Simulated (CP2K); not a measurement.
# GFN2-xTB run of C2H4BFS (SMILES FCC1BS1)

What is the energy change on altering one bond length of C2H4BFS at GFN2-xTB? 

The results are computed with CP2K 2026.2.

### Step 1. Starting point

C2H4BFS has 9 atoms, charge 0, and is taken as a singlet. As SMILES, `FCC1BS1`. Geometry: relaxed at GFN2-xTB. This is one conformer, not always the lowest.

Bond lengths: F1–C2 1.376 Å, C2–C3 1.506 Å, C3–B4 1.542 Å, C3–S5 1.861 Å, B4–S5 1.721 Å, C2–H6 1.098 Å, C2–H7 1.095 Å, C3–H8 1.087 Å, B4–H9 1.151 Å. Some angles: F1–C2–C3 111.4°, C2–C3–B4 123.9°, C2–C3–S5 116.6°, B4–C3–S5 59.9°, C3–B4–S5 69.3°, C3–S5–B4 50.8°, F1–C2–H6 106.2°, F1–C2–H7 106.8°, C3–C2–H6 110.2°, C3–C2–H7 112.1°.

### Step 2. Energy and gradient at GFN2-xTB

The input, molecule.xyz:

```xyz
9

F      1.380880    -0.202250    -1.704870
C      0.836990     0.419510    -0.604640
C     -0.452650    -0.235290    -0.185070
B     -1.038920    -0.147730     1.238790
S     -0.313130    -1.685280     0.973200
H      0.654580     1.460520    -0.901210
H      1.593610     0.383570     0.186080
H     -1.077120    -0.464470    -1.044150
H     -1.584230     0.471410     2.041860
```

The input, qs.inp:

```
&GLOBAL
    PROJECT_NAME qs
    RUN_TYPE ENERGY_FORCE
    PRINT_LEVEL MEDIUM
&END GLOBAL

&FORCE_EVAL
    METHOD QUICKSTEP
    &DFT
        CHARGE 0
        MULTIPLICITY 1
        ! Quickstep
        &QS
            METHOD XTB
            EPS_DEFAULT 1.0E-10
            &XTB
                GFN_TYPE TBLITE
                &TBLITE
                    METHOD GFN2
                &END TBLITE
                CHECK_ATOMIC_CHARGES F
            &END XTB
        &END QS
        &POISSON
            PERIODIC NONE
            POISSON_SOLVER ANALYTIC
        &END POISSON
        &SCF
            SCF_GUESS ATOMIC
            EPS_SCF 1.0E-07
            MAX_SCF 150
            ADDED_MOS 8
            &DIAGONALIZATION
                ALGORITHM STANDARD
            &END DIAGONALIZATION
            &MIXING
                METHOD DIRECT_P_MIXING
                ALPHA 0.4
            &END MIXING
            &SMEAR ON
                METHOD FERMI_DIRAC
                ELECTRONIC_TEMPERATURE [K] 300
            &END SMEAR
        &END SCF
        &PRINT
            &MOMENTS
                PERIODIC F
                REFERENCE COM
                MAX_MOMENT 1
            &END MOMENTS
            &MO ON
                ENERGIES T
                OCCUPATION_NUMBERS T
                NDIGITS 6
                &EACH
                    QS_SCF 0
                &END EACH
                ADD_LAST NUMERIC
            &END MO
            &HIRSHFELD OFF
            &END HIRSHFELD
        &END PRINT
    &END DFT
    ! structure
    &SUBSYS
        &CELL
            ABC [angstrom] 13.2 13.1 13.7
            PERIODIC NONE
        &END CELL
        &TOPOLOGY
            COORD_FILE_NAME molecule.xyz
            COORD_FILE_FORMAT XYZ
            &CENTER_COORDINATES
            &END CENTER_COORDINATES
        &END TOPOLOGY
    &END SUBSYS
    ! extra output
    &PRINT
        &FORCES ON
        &END FORCES
    &END PRINT
&END FORCE_EVAL
```

Started as:

```console
$ OMP_NUM_THREADS=1 cp2k.psmp -i qs.inp > qs.out 2>&1
```

What it wrote:

```text
CP2K| version string:                                       CP2K version 2026.2
[...]
 GLOBAL| Method name                                                        CP2K
[...]
 GLOBAL| Run type                                                   ENERGY_FORCE
[...]
                             - Atoms:                                          9
[...]
                             - Spherical basis functions:                     29
[...]
 Number of electrons:                                                         28
[...]
  *** SCF run converged in    19 steps ***
[...]
  Fermi energy:                                                -0.29710120197594
[...]
 TB_DIPOLE| Moment [Debye]         -1.43588255       1.84030277       1.61868066
 TB_DIPOLE| Derivative [a.u.]       0.00000000       0.00000000       0.00000000
[...]
 ENERGY| Total FORCE_EVAL ( QS ) energy [hartree]            -15.516548674113185
 FORCES| Atomic forces [hartree/bohr]
 FORCES|   Atom     x               y               z               |f|
 FORCES|      1 -3.23628618E-05  3.74348860E-05  1.03524392E-04   1.14743302E-04
 FORCES|      2 -4.37210082E-05 -6.27847689E-05 -1.05333547E-04   1.30186827E-04
 FORCES|      3  1.94969777E-04 -3.29994949E-04 -5.17586763E-05   3.86767167E-04
 FORCES|      4  1.44905819E-04 -3.07945193E-04  1.04564831E-04   3.56036153E-04
 FORCES|      5 -1.65940838E-04  4.89364183E-04  1.85927241E-05   5.17068037E-04
 FORCES|      6  1.02338253E-05  1.22665983E-04 -1.32121521E-05   1.23799175E-04
 FORCES|      7 -8.94394298E-06 -2.53848956E-05  6.47145994E-05   7.00882759E-05
 FORCES|      8 -1.07923289E-04  6.45495690E-05 -1.31743122E-04   1.82127245E-04
 FORCES|      9  8.78251849E-06  1.20951862E-05  1.06509505E-05   1.83539889E-05
 FORCES| Sum     1.60665209E-17 -1.50422887E-16 -1.39591030E-17
 FORCES| Total atomic force                                       1.51921146E-16
[...]
```

It took 0.46 s on 1 thread of Arm Neoverse N1, shared host; peak memory 0.14 GiB.

### Step 3. The distorted shape at the same level

The input, molecule.xyz:

```xyz
9

F      1.444726    -0.566618    -1.601066
C      0.900836     0.055142    -0.500836
C     -0.388804    -0.599658    -0.081266
B     -0.975074    -0.512098     1.342594
S     -0.249284    -2.049648     1.077004
H      0.654580     1.460520    -0.901210
H      1.657456     0.019202     0.289884
H     -1.013274    -0.828838    -0.940346
H     -1.520384     0.107042     2.145664
```

The input, gas.inp:

```
&GLOBAL
 PROJECT_NAME gas
 RUN_TYPE ENERGY_FORCE
 PRINT_LEVEL MEDIUM
&END

&FORCE_EVAL
 METHOD QUICKSTEP
 &DFT
  CHARGE 0
  MULTIPLICITY 1
  ! Quickstep
  &QS
   METHOD XTB
   EPS_DEFAULT 1.0E-10
   &XTB
    GFN_TYPE TBLITE
    &TBLITE
     METHOD GFN2
    &END
    CHECK_ATOMIC_CHARGES F
   &END
  &END
  ! no periodic images
  &POISSON
   PERIODIC NONE
   POISSON_SOLVER ANALYTIC
  &END
  ! SCF settings
  &SCF
   SCF_GUESS ATOMIC
   EPS_SCF 1.0E-07
   MAX_SCF 150
   ADDED_MOS 8
   &DIAGONALIZATION
    ALGORITHM STANDARD
   &END
   &MIXING
    METHOD DIRECT_P_MIXING
    ALPHA 0.4
   &END
   &SMEAR ON
    METHOD FERMI_DIRAC
    ELECTRONIC_TEMPERATURE [K] 300
   &END
  &END
  &PRINT
   &MOMENTS
    PERIODIC F
    REFERENCE COM
    MAX_MOMENT 1
   &END
   &MO ON
    ENERGIES T
    OCCUPATION_NUMBERS T
    NDIGITS 6
    &EACH
     QS_SCF 0
    &END
    ADD_LAST NUMERIC
   &END
   &HIRSHFELD OFF
   &END
  &END
 &END
 ! structure
 &SUBSYS
  ! vacuum box
  &CELL
   ABC [angstrom] 13.2 13.5 13.7
   PERIODIC NONE
  &END
  &TOPOLOGY
   COORD_FILE_NAME molecule.xyz
   COORD_FILE_FORMAT XYZ
   &CENTER_COORDINATES
   &END
  &END
 &END
 &PRINT
  &FORCES ON
  &END
 &END
&END
```

Started as:

```console
$ OMP_NUM_THREADS=1 cp2k.psmp -i gas.inp > gas.out 2>&1
```

What it wrote:

```text
CP2K| version string:                                       CP2K version 2026.2
[...]
 GLOBAL| Method name                                                        CP2K
[...]
 GLOBAL| Run type                                                   ENERGY_FORCE
[...]
                             - Atoms:                                          9
[...]
                             - Spherical basis functions:                     29
[...]
 Number of electrons:                                                         28
[...]
  *** SCF run converged in    18 steps ***
[...]
  Fermi energy:                                                -0.29936106520364
[...]
 TB_DIPOLE| Moment [Debye]         -1.44255847       1.38760269       1.75028959
 TB_DIPOLE| Derivative [a.u.]       0.00000000       0.00000000       0.00000000
[...]
 ENERGY| Total FORCE_EVAL ( QS ) energy [hartree]            -15.477372346162275
 FORCES| Atomic forces [hartree/bohr]
 FORCES|   Atom     x               y               z               |f|
 FORCES|      1 -5.24932895E-03  1.04958440E-02  6.39029572E-03   1.33624128E-02
 FORCES|      2 -1.09810422E-02  4.43340372E-02 -1.82840189E-02   4.91975150E-02
 FORCES|      3  3.87186529E-03  9.74984449E-03 -5.80883990E-03   1.19913898E-02
 FORCES|      4 -2.38376177E-04 -2.11623644E-04  1.29585643E-04   3.44093312E-04
 FORCES|      5  1.34529838E-03  6.05408051E-04  4.69559392E-04   1.54817074E-03
 FORCES|      6  1.31510118E-02 -7.23533902E-02  2.04719400E-02   7.63351984E-02
 FORCES|      7 -1.51075310E-03  7.59195189E-03 -3.33074509E-03   8.42697877E-03
 FORCES|      8 -3.63401811E-04 -4.35861040E-05  4.61727745E-06   3.66035440E-04
 FORCES|      9 -2.52731895E-05 -1.68485630E-04 -4.23941746E-05   1.75565964E-04
 FORCES| Sum    -9.98821251E-18  8.79830063E-17  2.71782380E-16
 FORCES| Total atomic force                                       2.85843376E-16
[...]
```

Run time: 0.46 s. Hardware: 1 thread of Arm Neoverse N1, shared host; peak memory 0.14 GiB.

### Step 4. Results

Level: GFN2-xTB.

| quantity | value |
| --- | --- |
| first shape: total energy | -15.51655 Eh |
| first shape: dipole moment (from atomic charges alone) | 2.84 D |
| first shape: HOMO energy | -10.95 eV |
| first shape: LUMO energy | -7.19 eV |
| first shape: HOMO–LUMO gap | 3.76 eV |
| first shape: largest force on an atom | 0.027 eV/Å |
| distorted shape: total energy | -15.47737 Eh |
| distorted shape: dipole moment (from atomic charges alone) | 2.66 D |
| distorted shape: HOMO energy | -11.02 eV |
| distorted shape: LUMO energy | -7.25 eV |
| distorted shape: HOMO–LUMO gap | 3.77 eV |
| distorted shape: largest force on an atom | 3.925 eV/Å |
| energy change with the C2–H6 bond stretched from 1.098 to 1.482 Å | 1.066 eV |

With the C2–H6 bond stretched from 1.098 to 1.482 Å the energy rises by 1.07 eV (25 kcal/mol). The dipole (first shape) comes from point charges on the atoms alone, without atomic dipoles, so it is partial. The dipole (distorted shape) comes from point charges on the atoms alone, without atomic dipoles, so it is partial.
